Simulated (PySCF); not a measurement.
# CuOBr: singlet, from a bent start

Aim: relax CuOBr as a singlet from a bent start, check by its vibrations whether the end is a minimum, and collect its spectrum and constants.

Program: PySCF 2.14.0. Level of theory: PBE0, basis Cu def2-TZVP, O def2-TZVP, Br def2-TZVP, no relativity, density fitting. These are calculated values, not measurements.

**1. Starting geometry**

3 atoms, charge 0, spin multiplicity 1.

Bond lengths: Cu1–O2 1.720 Å, Cu1–Br3 2.260 Å. Angles: O2–Cu1–Br3 110.0°.

```xyz
3
charge 0 multiplicity 1
Cu    0.0000    0.0000    0.0000
O    -1.4089    0.0000    0.9866
Br    1.8513    0.0000    1.2963
```

**2. First SCF at the start**

One driver script runs all steps and calls PySCF; scf.py shows how it sets up the SCF of each step. The optimiser is the driver's own. After this first run the driver tries any further starts and a stability analysis.

The input, scf.py:

```python
from pyscf import gto, scf, dft
mol = gto.M(atom='''
Cu     0.000000     0.000000     0.000000
O     -1.408900     0.000000     0.986600
Br     1.851300     0.000000     1.296300''',
    basis={'Cu': 'def2-TZVP', 'O': 'def2-TZVP', 'Br': 'def2-TZVP'},
    charge=0, spin=0)
mf = dft.RKS(mol, xc='PBE0')
mf.grids.atom_grid = (50, 194)
aux = {'Cu': 'def2-universal-JKFIT', 'O': 'def2-universal-JKFIT', 'Br': 'def2-universal-JKFIT'}
mf = mf.density_fit(auxbasis=aux)
mf.conv_tol = 1e-08
mf.diis_space = 10
mf.max_cycle = 60
mf.init_guess = 'minao'
mf.verbose = 4
mf.kernel()
```

Launch:

```bash
> OMP_NUM_THREADS=4 python axn.py task.json out
```

The log of the run, shortened:

```text
[... the frontier levels of the middle cycles are left out ...]
init E= -4287.84154300984
  HOMO = -0.104493534207984  LUMO = -0.0876399029584801  gap/eV = 0.45861
cycle= 1 E= -4285.96963276895  delta_E= 1.87  |g|= 5.38  |ddm|= 2.15
  HOMO = -0.30995253085986  LUMO = -0.229524941264081  gap/eV = 2.18855
cycle= 2 E= -4271.53449323481  delta_E= 14.4  |g|= 10.7  |ddm|= 7.37
  HOMO = -0.299314576167194  LUMO = -0.297911649955493  gap/eV = 0.03818
cycle= 3 E= -4287.00596756584  delta_E= -15.5  |g|=  3.6  |ddm|= 6.49
cycle= 4 E= -4281.39062069308  delta_E= 5.62  |g|=  3.7  |ddm|= 4.29
cycle= 5 E= -4288.81909545665  delta_E= -7.43  |g|= 1.32  |ddm|= 4.12
cycle= 6 E= -4289.1160992156  delta_E= -0.297  |g|= 0.562  |ddm|= 0.523
cycle= 7 E= -4289.19438808295  delta_E= -0.0783  |g|= 0.281  |ddm|= 0.647
cycle= 8 E= -4289.20677500165  delta_E= -0.0124  |g|= 0.207  |ddm|= 0.314
cycle= 9 E= -4289.21255836607  delta_E= -0.00578  |g|= 0.104  |ddm|= 0.0774
cycle= 10 E= -4289.21401550318  delta_E= -0.00146  |g|= 0.069  |ddm|= 0.0446
cycle= 11 E= -4289.21503590236  delta_E= -0.00102  |g|= 0.00885  |ddm|= 0.0572
cycle= 12 E= -4289.2150876593  delta_E= -5.18e-05  |g|= 0.00319  |ddm|= 0.0206
cycle= 13 E= -4289.21510191207  delta_E= -1.43e-05  |g|= 0.00239  |ddm|= 0.0104
cycle= 14 E= -4289.21511690504  delta_E= -1.5e-05  |g|= 0.000958  |ddm|= 0.0184
cycle= 15 E= -4289.21511862048  delta_E= -1.72e-06  |g|= 0.000481  |ddm|= 0.00701
cycle= 16 E= -4289.21511874508  delta_E= -1.25e-07  |g|= 0.000178  |ddm|= 0.00176
cycle= 17 E= -4289.21511875593  delta_E= -1.09e-08  |g|= 6.16e-05  |ddm|= 0.000352
cycle= 18 E= -4289.21511875705  delta_E= -1.11e-09  |g|= 1.52e-05  |ddm|= 0.000104
  HOMO = -0.305583589541283  LUMO = -0.209383319339437  gap/eV = 2.61774
Extra cycle  E= -4289.21511875643  delta_E= 6.15e-10  |g|= 7.3e-05  |ddm|= 3.66e-05
converged SCF energy = -4289.21511875643
```

This step, with its further starts and checks, needed 9.2 s of wall time on 4 threads of Arm Neoverse V1, shared host.

The starts that the driver tried:

```csv
start,energy (Eh)
the minimal-basis guess,-4289.215119
a thermally smeared density,-4289.215119
a smeared PBE density,-4289.215119
```

The test of internal stability and the other starts found no lower closed-shell solution.

**3. Relaxation: bent start, singlet**

The program finds Cs symmetry in the start, which this walk keeps. Threshold on the gradient: 0.0003 Eh/bohr, with a further test on the energy change.

scf.py, as its differences from that of step 2:

```diff
@@ -3,3 +3,3 @@
-Cu     0.000000     0.000000     0.000000
-O     -1.408900     0.000000     0.986600
-Br     1.851300     0.000000     1.296300''',
+Cu    -0.782844     0.000000    -0.748101
+O     -2.191744     0.000000     0.238499
+Br     1.068456     0.000000     0.548199''',
@@ -15 +14,0 @@
-mf.init_guess = 'minao'
```

Energy and gradient, step by step:

```csv
step,energy (Eh),change (kJ/mol),largest symmetric gradient (Eh/bohr)
0,-4289.215119,0.00,0.02776
1,-4289.218008,-7.59,0.01222
2,-4289.218594,-9.12,0.00502
3,-4289.218676,-9.34,0.00170
4,-4289.218774,-9.60,0.00305
5,-4289.218874,-9.86,0.00547
6,-4289.218974,-10.12,0.00522
7,-4289.219050,-10.32,0.00208
8,-4289.219065,-10.36,0.00011
9,-4289.219066,-10.36,0.00005
```

The walk took 19 s.

Positions (Å) and forces (eV/Å) along the way:

```
step 0
Cu  -0.783   0.000  -0.748  -0.568   0.000   1.427
O   -2.192   0.000   0.238   1.222   0.000  -0.923
Br   1.068   0.000   0.548  -0.654   0.000  -0.505
step 1
Cu  -0.787   0.000  -0.717  -0.033   0.000   0.628
O   -2.169   0.000   0.222   0.383   0.000  -0.337
Br   1.049   0.000   0.534  -0.350   0.000  -0.291
step 5
Cu  -0.772   0.000  -0.637  -0.282   0.000   0.130
O   -2.220   0.000   0.177   0.197   0.000  -0.148
Br   1.086   0.000   0.499   0.085   0.000   0.017
step 9
Cu  -0.775   0.000  -0.559   0.003   0.000   0.002
O   -2.281   0.000   0.126   0.001   0.000  -0.004
Br   1.150   0.000   0.472  -0.004   0.000   0.002
```

It settles in Cs symmetry, 10.4 kJ/mol below the start, after 9 steps: Cu–Br 2.183 Å, Cu–O 1.655 Å; Br–Cu–O 127.3°.

**4. Frequencies**

The point is checked on the finer grid, and tightened if its gradient asks for it. The Hessian and the dipole derivatives come from central differences of analytic gradients, with steps of 0.02 bohr.

scf.py, as its differences from that of step 3:

```diff
@@ -3,3 +3,3 @@
-Cu    -0.782844     0.000000    -0.748101
-O     -2.191744     0.000000     0.238499
-Br     1.068456     0.000000     0.548199''',
+Cu    -0.809599     0.000000    -0.585001
+O     -2.315620     0.000000     0.100458
+Br     1.114898     0.000000     0.446120''',
@@ -9 +9 @@
-mf.grids.atom_grid = (50, 194)
+mf.grids.atom_grid = (75, 302)
@@ -12 +12 @@
-mf.conv_tol = 1e-08
+mf.conv_tol = 1e-10
```

This SCF starts from the last density.

Log of the central SCF (cycles and frontier levels):

```text
init E= -4289.21889351334
  HOMO = -0.309375544041452  LUMO = -0.216836077680547  gap/eV = 2.51813
cycle= 1 E= -4289.21889351326  delta_E= 8.19e-11  |g|= 2.96e-05  |ddm|= 1.72e-05
  HOMO = -0.309376755514218  LUMO = -0.216836890675587  gap/eV = 2.51814
cycle= 2 E= -4289.21889351067  delta_E= 2.6e-09  |g|= 0.000148  |ddm|= 6.52e-05
  HOMO = -0.309375899191162  LUMO = -0.216836480857154  gap/eV = 2.51813
cycle= 3 E= -4289.21889351336  delta_E= -2.7e-09  |g|= 3.14e-06  |ddm|= 5.37e-05
  HOMO = -0.30937574517865  LUMO = -0.216836241108645  gap/eV = 2.51813
cycle= 4 E= -4289.21889351337  delta_E= -3.64e-12  |g|= 1.3e-06  |ddm|= 3.21e-06
  HOMO = -0.30937591454402  LUMO = -0.216836460764249  gap/eV = 2.51813
Extra cycle  E= -4289.21889351337  delta_E= -3.64e-12  |g|= 4.04e-06  |ddm|= 4.76e-06
converged SCF energy = -4289.21889351337
```

The whole step took 34 s.

Geometry: Cs; Cu–Br 2.183 Å, Cu–O 1.655 Å; Br–Cu–O 127.3°.

Harmonic modes (main isotopes):

```json
{"symmetry": "a'", "ω (cm⁻¹)": "57", "IR (km/mol)": "13.0"}
{"symmetry": "a'", "ω (cm⁻¹)": "313", "IR (km/mol)": "15.0"}
{"symmetry": "a'", "ω (cm⁻¹)": "772", "IR (km/mol)": "5.2"}
```

No imaginary mode, so this is a minimum.

Constants and moments:

```yaml
Dipole_moment: 2.63 D
Highest_occupied_level: -8.42 eV
Lowest_empty_level: -5.90 eV
Rotational_constants: 0.9974, 0.06864, 0.06422 cm⁻¹
Zero-point_energy: 6.8 kJ/mol
Principal_polarisabilities: 30.3, 37.6, 84.4 bohr³
Atomisation_energy_without_zero-point_energy: 379 kJ/mol
Principal_traceless_quadrupole_moments_about_the_centre_of_mass: -7.98, 1.16, 6.82 D Å
Entropy_at_298.15_K_and_1_bar: 304.0 J/(mol K)
Heat_capacity_Cp_at_298.15_K: 51.3 J/(mol K)
Enthalpy_at_298.15_K_above_0_K: 13.36 kJ/mol
Rotational_symmetry_number: 1
```

Charges (e) and bond orders:

| atom | Mulliken | Löwdin | polar tensor | Mayer order to Cu1 |
| --- | --- | --- | --- | --- |
| Cu1 | 0.63 | 0.05 | 0.64 | – |
| O2 | -0.43 | -0.22 | -0.30 | 1.36 |
| Br3 | -0.20 | 0.17 | -0.34 | 1.01 |

Outer orbital energies (eV). occupied: -12.42, -11.97, -11.90, -10.12, -9.33, -9.19, -8.78, -8.42; empty: -5.90, -1.71, 1.89, 2.15.

Mulliken populations on Cu1: s 6.54, p 12.37, d 9.45, f 0.00.

**5. A spin-polarised start**

A stability analysis found the closed shell of the lowest minimum unstable towards spin polarisation, so the unrestricted solution is followed.

The program finds Cs symmetry in the start, which may break. The walk stops when the largest gradient is under 0.0003 Eh/bohr and the energy has settled too.

scf.py, as its differences from that of step 4:

```diff
@@ -8,2 +8,2 @@
-mf = dft.RKS(mol, xc='PBE0')
-mf.grids.atom_grid = (75, 302)
+mf = dft.UKS(mol, xc='PBE0')
+mf.grids.atom_grid = (50, 194)
@@ -12 +12 @@
-mf.conv_tol = 1e-10
+mf.conv_tol = 1e-08
```

Energy and gradient, step by step:

```csv
step,energy (Eh),change (kJ/mol),largest gradient (Eh/bohr)
0,-4289.244027,0.00,0.02425
1,-4289.246600,-6.76,0.00813
2,-4289.249927,-15.49,0.01698
3,-4289.251155,-18.71,0.02047
4,-4289.254820,-28.34,0.01973
5,-4289.257358,-35.00,0.00554
6,-4289.257900,-36.42,0.00398
7,-4289.258002,-36.69,0.00281
8,-4289.258023,-36.75,0.00043
9,-4289.258024,-36.75,0.00001
```

The walk took 33 s.

Positions (Å) and forces (eV/Å) along the way:

```
step 0
Cu  -0.810   0.000  -0.585   0.835   0.000  -0.040
O   -2.316   0.000   0.100  -1.247   0.000   0.143
Br   1.115   0.000   0.446   0.413   0.000  -0.104
step 1
Cu  -0.801   0.000  -0.552   0.155   0.000   0.390
O   -2.367   0.000   0.079  -0.418   0.000  -0.223
Br   1.158   0.000   0.434   0.264   0.000  -0.168
step 5
Cu  -0.826   0.000  -0.140   0.187   0.000   0.227
O   -2.532   0.000  -0.167   0.098   0.000  -0.097
Br   1.348   0.000   0.269  -0.285   0.000  -0.130
step 9
Cu  -0.831   0.000  -0.032  -0.001   0.000   0.001
O   -2.522   0.000  -0.227   0.000   0.000   0.000
Br   1.342   0.000   0.221   0.000   0.000   0.000
```

End point (C∞v, 9 steps, 36.7 kJ/mol gained): Cu–Br 2.188 Å, Cu–O 1.702 Å; Br–Cu–O 179.9°.

**6. Frequencies**

The same treatment as at the point before.

scf.py, as its differences from that of step 5:

```diff
@@ -3,3 +3,3 @@
-Cu    -0.809599     0.000000    -0.585001
-O     -2.315620     0.000000     0.100458
-Br     1.114898     0.000000     0.446120''',
+Cu    -0.915284     0.000000    -0.106119
+O     -2.605835     0.000000    -0.302125
+Br     1.257991    -0.000000     0.145853''',
@@ -9 +9 @@
-mf.grids.atom_grid = (50, 194)
+mf.grids.atom_grid = (75, 302)
@@ -12 +12 @@
-mf.conv_tol = 1e-08
+mf.conv_tol = 1e-10
```

Log of the central SCF (cycles and frontier levels):

```text
init E= -4289.25788194448
[... the frontier-level lines of each cycle are left out ...]
cycle= 1 E= -4289.25788194379  delta_E= 6.92e-10  |g|= 6.42e-05  |ddm|= 3.41e-05
cycle= 2 E= -4289.25788192089  delta_E= 2.29e-08  |g|= 0.000329  |ddm|= 0.000136
cycle= 3 E= -4289.25788194487  delta_E= -2.4e-08  |g|= 4.79e-06  |ddm|= 0.000113
cycle= 4 E= -4289.25788194495  delta_E= -7.64e-11  |g|= 4.77e-06  |ddm|= 1.03e-05
Extra cycle  E= -4289.25788194508  delta_E= -1.31e-10  |g|= 7.75e-06  |ddm|= 1.97e-05
converged SCF energy = -4289.25788194508  <S^2> = 1.0109199  2S+1 = 2.2458138
```

The whole step needed 55 s of wall time on 4 threads of Arm Neoverse V1, shared host.

Geometry: C∞v; Cu–Br 2.188 Å, Cu–O 1.702 Å; Br–Cu–O 180.0°.

Harmonic modes (main isotopes):

```
ω (cm⁻¹)  IR (km/mol)
     108          9.1
     108          9.1
     303         15.4
     717          2.7
```

Every mode is real; the point is a minimum.

The SCF density has lower symmetry than the nuclear frame, so the modes carry no labels; pairs that should be degenerate can split.

Properties at this point:

* Dipole moment: 0.53 D
* Highest occupied level: -8.54 eV
* Lowest empty level: -5.68 eV
* Rotational constants: 0.05812 cm⁻¹
* Zero-point energy: 7.4 kJ/mol
* Principal polarisabilities: 30.5, 30.5, 107.5 bohr³
* Atomisation energy without zero-point energy: 481 kJ/mol
* Principal traceless quadrupole moments about the centre of mass: -5.63, 2.82, 2.82 D Å
* Entropy at 298.15 K and 1 bar: 283.1 J/(mol K)
* Heat capacity Cp at 298.15 K: 55.7 J/(mol K)
* Enthalpy at 298.15 K above 0 K: 13.83 kJ/mol
* Rotational symmetry number: 1
* Spin squared ⟨S²⟩: 1.011

Charges (e) and bond orders:

```
atom  Mulliken  Löwdin  polar tensor  spin (Mulliken)  Mayer order to Cu1
 Cu1      0.50    0.02          0.47             0.00                   –
  O2     -0.24   -0.12         -0.05             0.00                1.27
 Br3     -0.26    0.10         -0.42             0.00                1.03
```

Outer orbital energies (eV). α occupied: -11.45, -11.44, -11.19, -10.89, -10.07, -9.48, -8.63, -8.54; empty: -5.68, -0.61, 1.95, 2.18. β occupied: -11.45, -11.44, -11.19, -10.89, -10.07, -9.48, -8.63, -8.54; empty: -5.68, -0.61, 1.95, 2.18.

Mulliken populations on Cu1: s 6.68, p 12.34, d 9.48, f 0.00.

**7. All stationary points**

| spin | group | bonds | imaginary modes (cm⁻¹) | ΔE (kJ/mol) | with zero-point energy |
| --- | --- | --- | --- | --- | --- |
| broken-symmetry (Ms = 0) | C∞v (density of lower symmetry) | Cu–Br 2.188 Å, Cu–O 1.702 Å | none | 0.0 | 0.0 |
| singlet | Cs | Cu–Br 2.183 Å, Cu–O 1.655 Å | none | 102.4 | 101.8 |

**8. What came out**

```
                                          quantity                                        value
                                           minimum                broken-symmetry (Ms = 0), C∞v
                                          geometry  Cu–Br 2.188 Å, Cu–O 1.702 Å; Br–Cu–O 180.0°
                                wavenumbers (cm⁻¹)                           108, 108, 303, 717
                                     dipole moment                                       0.53 D
highest occupied, lowest empty level (either spin)                              -8.54, -5.68 eV
                        polar-tensor charge of Cu1                                      +0.47 e
                                 zero-point energy                                   7.4 kJ/mol
                               entropy at 298.15 K                              283.1 J/(mol K)
         atomisation energy (no zero-point energy)                                   481 kJ/mol
                                              ⟨S²⟩                                        1.011
```

What this shows: The bent start (Cs) ends in a minimum of C∞v symmetry. The determinant is spin-contaminated (⟨S²⟩ = 1.01 against 0.00), so it is no pure spin state. The strongest infrared band lies at 108 cm⁻¹ (bend). Only this shape and spin were tried, so other structures or states may lie lower. The determinant is spin-contaminated (⟨S²⟩ = 1.01, pure value 0.00). The SCF density has lower symmetry than the nuclear frame.

The search up to here took 2.6 min.
